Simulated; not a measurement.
# interstitial C in Si: molecular dynamics, part 3 of 3

Aim: see whether the interstitial stays in its void or moves on. The start is relaxed first. Runs: 150 steps of 1.5 fs under a Langevin thermostat at 1200 K; 60 steps of 4 fs at constant energy, with velocities drawn for 1680 K. The host cell (diamond) has 16 atoms; the extra atom is the last.

DFT PBE+D3(BJ), plane waves, PAW, scalar-relativistic, collinear spin.

## (11) Snapshots as a file

Positions (Å) and forces (eV/Å):

```xyz
17
Lattice="0.000 5.430 5.430 5.430 0.000 5.430 5.430 5.430 0.000" Properties=species:S:1:pos:R:3:forces:R:3 pbc="T T T" time_fs=40.0 T=1384 dE=0.6221
Si   -0.021   -0.470   -0.335    0.821    0.922   -0.425
Si    1.349    0.485    1.446   -0.474    0.754   -2.001
Si    2.158    2.896    0.445   -0.128   -0.609    0.852
Si    4.329    3.685    1.183   -0.568   -0.589    0.566
Si    3.047   -0.251    2.672    0.493   -0.141   -0.123
Si    3.989    1.361    4.050    0.628   -1.104    0.912
Si    5.515    2.263    2.578   -0.634   -1.741   -1.615
Si    6.953    3.620    3.449    0.987    1.755    1.709
Si    0.104    2.074    2.446    1.554    0.542    1.058
Si    1.565    3.507    3.944   -2.359   -0.479    0.141
Si    3.029    4.717    2.789    0.330    1.731   -1.004
Si    3.938    6.646    3.730   -0.899    0.656    1.483
Si    2.657    2.477    5.652    1.479    0.025    0.573
Si    4.463    3.763    6.875   -1.199    0.623   -1.801
Si    5.636    5.055    5.209    0.454   -0.321    0.416
Si    7.101    6.162    6.844   -1.105    0.053   -0.001
C     8.373    8.202    9.702    0.620   -2.076   -0.739
17
Lattice="0.000 5.430 5.430 5.430 0.000 5.430 5.430 5.430 0.000" Properties=species:S:1:pos:R:3:forces:R:3 pbc="T T T" time_fs=80.0 T=1272 dE=0.8578
Si    0.035   -0.376   -0.287    0.184   -2.957   -0.357
Si    1.428    0.562    1.094    1.981    0.694    3.135
Si    2.065    2.706    0.668    0.662    0.874   -0.331
Si    4.096    3.919    1.281    0.222   -1.045    0.128
Si    3.285   -0.322    2.549   -1.722    0.168    0.039
Si    4.215    1.114    4.208   -1.282    1.957   -1.650
Si    5.417    2.143    2.264   -0.743    1.541    1.517
Si    6.987    3.686    3.630   -0.292    0.330   -2.453
Si    0.395    2.100    2.754   -0.951   -0.736   -1.501
Si    1.596    3.497    4.051    0.472    1.773    0.658
Si    2.683    5.157    2.620    0.231   -0.456    0.682
Si    3.929    6.737    3.817   -0.614   -0.186    0.486
Si    2.775    2.589    5.939   -0.758   -1.308   -2.184
Si    4.591    3.584    6.754    0.964    0.206    1.146
Si    5.665    4.765    5.113   -0.859    0.750   -0.135
Si    6.778    6.226    6.474    0.591    0.075    0.520
C     8.073    7.973    9.814    1.913   -1.680    0.299
17
Lattice="0.000 5.430 5.430 5.430 0.000 5.430 5.430 5.430 0.000" Properties=species:S:1:pos:R:3:forces:R:3 pbc="T T T" time_fs=120.0 T=1181 dE=1.0573
Si    0.030   -0.624   -0.108    0.214    1.609    0.135
Si    1.714    0.628    1.366   -2.710    1.386   -1.634
Si    2.165    2.923    0.677   -1.478   -1.361   -0.367
Si    3.956    3.900    1.458    0.513    2.000   -0.259
Si    3.181   -0.400    2.504    2.173   -1.137    1.133
Si    4.156    1.233    3.994    1.828   -3.437   -1.175
Si    5.267    2.487    2.484    1.252   -1.437   -0.765
Si    7.141    3.436    3.332   -0.103    0.662    1.320
Si    0.470    2.030    2.828   -0.124    0.584    0.444
Si    1.749    3.789    4.117   -0.843   -1.051   -0.297
Si    2.486    5.388    2.613    0.551   -0.084   -0.280
Si    3.988    6.520    4.044   -0.680    0.508   -0.476
Si    2.975    2.225    5.421   -1.908    2.149    2.779
Si    4.766    3.512    6.839   -1.216   -0.222   -0.787
Si    5.471    4.785    4.962    0.514   -0.258    0.052
Si    6.474    6.380    6.356    0.819    0.607    0.711
C     7.960    7.685    9.909    1.198   -0.518   -0.534
17
Lattice="0.000 5.430 5.430 5.430 0.000 5.430 5.430 5.430 0.000" Properties=species:S:1:pos:R:3:forces:R:3 pbc="T T T" time_fs=160.0 T=1027 dE=1.3737
Si    0.115   -0.312    0.067    0.601   -1.762   -0.816
Si    1.461    0.697    1.440    1.786    1.595    1.895
Si    1.979    2.962    0.436    0.104    0.301    1.850
Si    3.984    4.289    1.488    0.390   -2.232   -0.284
Si    3.285   -0.629    2.449   -1.587    0.269   -1.057
Si    4.484    0.651    3.849   -0.970    2.909   -0.333
Si    5.406    2.480    2.498   -1.349    0.252    0.176
Si    7.340    3.234    3.425    0.020    0.747    0.520
Si    0.364    2.203    2.966   -1.203   -0.963   -0.812
Si    1.665    3.802    4.073   -0.679    0.650    0.011
Si    2.437    5.495    2.534   -0.301   -0.522    1.036
Si    3.911    6.291    4.119    1.448    0.326   -1.162
Si    2.899    2.372    5.402   -0.677   -1.655   -1.101
Si    4.504    3.304    6.597    1.294    0.520    1.212
Si    5.466    4.795    5.043    1.195   -0.252    0.551
Si    6.527    6.601    6.448    0.333   -0.784   -1.449
C     8.339    7.630   10.033   -0.404    0.603   -0.237
17
Lattice="0.000 5.430 5.430 5.430 0.000 5.430 5.430 5.430 0.000" Properties=species:S:1:pos:R:3:forces:R:3 pbc="T T T" time_fs=200.0 T=1462 dE=0.4528
Si    0.373   -0.255    0.103   -1.554    1.013    0.290
Si    1.555    1.153    1.846   -0.268   -2.712   -0.347
Si    2.043    2.971    0.773    1.411    0.308   -1.697
Si    4.027    3.973    1.353    0.676    1.280   -0.034
Si    3.087   -0.587    2.190    0.269    0.158    1.106
Si    4.339    0.867    3.727    0.024   -1.444    0.507
Si    5.322    2.439    2.429    1.529   -0.150   -0.002
Si    7.297    3.388    3.681   -0.104    0.326   -0.762
Si   -0.071    2.305    2.932    0.532    0.303    0.133
Si    1.361    3.777    4.028    0.973   -0.456   -0.001
Si    2.410    5.353    2.623    0.890   -0.228   -0.349
Si    4.112    6.283    4.008   -1.712    0.054    1.584
Si    2.890    2.144    4.975   -0.759    0.561    0.770
Si    4.455    3.216    6.498   -1.192    1.106   -1.100
Si    5.950    4.627    5.288   -0.933   -0.715   -0.783
Si    6.603    6.516    6.333    1.044    0.773    0.829
C     8.514    7.784   10.147   -0.827   -0.176   -0.142
17
Lattice="0.000 5.430 5.430 5.430 0.000 5.430 5.430 5.430 0.000" Properties=species:S:1:pos:R:3:forces:R:3 pbc="T T T" time_fs=240.0 T=1458 dE=0.4819
Si    0.236   -0.004    0.137    1.026    0.158   -1.803
Si    1.492    0.978    1.988   -1.360    1.757   -1.205
Si    2.406    2.831    0.741   -0.409    0.339    0.418
Si    4.414    4.074    1.347   -1.343   -1.980    1.051
Si    3.052   -0.562    2.294    0.928   -0.134   -0.844
Si    4.361    0.726    3.596    0.358    1.978    1.872
Si    5.683    2.345    2.419   -1.527   -0.350   -1.022
Si    7.198    3.570    3.527   -1.008    0.219    1.228
Si   -0.366    2.397    2.799    0.775   -0.411   -0.046
Si    1.291    3.756    4.037   -1.433    1.544   -0.916
Si    2.754    5.099    2.603   -0.049    0.160    0.481
Si    3.714    6.392    4.431    1.242   -1.370   -1.030
Si    2.647    2.259    4.889    1.422   -2.177   -0.010
Si    4.056    3.567    6.132    0.791   -0.164    0.987
Si    6.109    4.402    5.486    0.520    0.424    0.006
Si    6.930    6.379    6.482   -0.016   -0.182   -0.146
C     7.987    7.687    9.860    0.081    0.190    0.979
```

On run 2: The temperature starts at 1680 K and averages 1282 K in the second half, where it ranges from 1019 to 1696 K. The total energy strays from its start by at most 2.34 meV/atom, 1.5 % of the mean kinetic energy, so a step of 4 fs is short enough over this time. The farthest move is 1.12 Å against a mean nearest distance of 2.3 Å: a large displacement, and the run is too short to tell whether atoms leave their places. The interstitial C17 strays up to 0.70 Å from where this run began and ends 0.25 Å from it (the host's drift taken out), so it has kept its site.

## (12) Results

What follows sums up all 3 parts.

| quantity | value |
| --- | --- |
| relaxation of the start | 10 moves, 1.140 eV lower |
| run 1: length | 150 steps of 1.5 fs |
| run 1: temperature, first and last step | 1129 and 1218 K |
| run 1: temperature, second half | mean 1027 K, from 764 to 1373 K |
| run 1: potential energy, second half | +168 meV/atom from this run's first step |
| run 1: mean square displacement, second half | Si 0.189, C 0.096 Å² |
| run 2: length | 60 steps of 4 fs |
| run 2: temperature, first and last step | 1680 and 1458 K |
| run 2: temperature, second half | mean 1282 K, from 1019 to 1696 K |
| run 2: potential energy, second half | +50 meV/atom from this run's first step |
| run 2: largest change of the total energy | 2.34 meV/atom |
| run 2: mean square displacement, second half | Si 0.427, C 0.235 Å² |

**Reading.** Mean temperatures of the second halves: 1027 K, 1282 K. In the last run: the interstitial C17 strays up to 0.70 Å from where this run began and ends 0.25 Å from it (the host's drift taken out), so it has kept its site. 240 fs on 17 atoms is far too short and small for converged averages. The settings are cheap ones for dynamics (low accuracy level or one k-point).

Wall time of the runs with 17 atoms in the input: PBE-D3(BJ) relaxation, 2.6 min; PBE-D3(BJ) dynamics run (2 runs), 14 to 17 min each. They ran on one thread of Arm Neoverse V2. Launch command: `dft run input.yaml --threads 1 --pin off --max-ram 3072MiB --backend cpu --events-out ev --progress --plain --runs-dir out`. Each time covers all that its run computed. The machines were shared, so the times are rough. The program was a development build.
